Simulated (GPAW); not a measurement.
The system is SnSe.

```
Sn Se
1.0
     0.00000    3.39084    3.39084
     3.39084    0.00000    3.39084
     3.39084    3.39084    0.00000
Sn Se
1 1
Cartesian
  0.0000 0.0000 0.0000
  5.0863 5.0863 5.0863
```

The cell was built by a generator and needn't be a form met in nature.

- Program: GPAW 26.7.0
- Task: relaxation of cell and atoms
- Functional: PBEsol
- Dispersion: D4
- Potentials or basis: PAW data sets generated in the run's folder for this functional
- Cutoff: 600 eV
- Basis: pw
- k mesh: 7 × 7 × 7
- Occupations: fermi-dirac, width 0.05 eV
- Spin: no spin polarisation

At the start: pressure -2.4 GPa; volume 38.99 Å³/atom.

**Question.** Where does the relaxation end?

**Answer.** Over 4 steps the energy falls by 23.5 meV/atom and the volume is 36.05 Å³/atom (-7.5 %); space group F-43m (No. 216, to 0.05 Å).

Step by step:
```tsv
step	energy change (eV)	largest force (eV/Å)	pressure (GPa)	volume (Å³)
1	0.0000	0.0000	-2.42	77.97
2	-0.0135	0.0000	-2.10	77.00
3	-0.0462	0.0000	0.33	71.40
4	-0.0469	0.0000	-0.04	72.09
```

Final structure:
```cif
data_structure
_symmetry_space_group_name_H-M 'P 1'
_symmetry_Int_Tables_number 1
_cell_length_a 4.6717
_cell_length_b 4.6717
_cell_length_c 4.6717
_cell_angle_alpha 60.000
_cell_angle_beta 60.000
_cell_angle_gamma 60.000
_cell_volume 72.09
loop_
_atom_site_label
_atom_site_type_symbol
_atom_site_fract_x
_atom_site_fract_y
_atom_site_fract_z
_atom_site_occupancy
Sn1 Sn 0.00000 0.00000 0.00000 1
Se1 Se 0.75000 0.75000 0.75000 1
```

Caveat: the real-space grid changes only in steps as the cell moves; pairwise dispersion overbinds metals, which lowers pressure and volume.

Run time: the PBEsol+D4 cell relaxation behind this (2 atoms in its input) took 2.3 min of wall time on one thread of Arm Neoverse V1. The host was shared with other jobs.
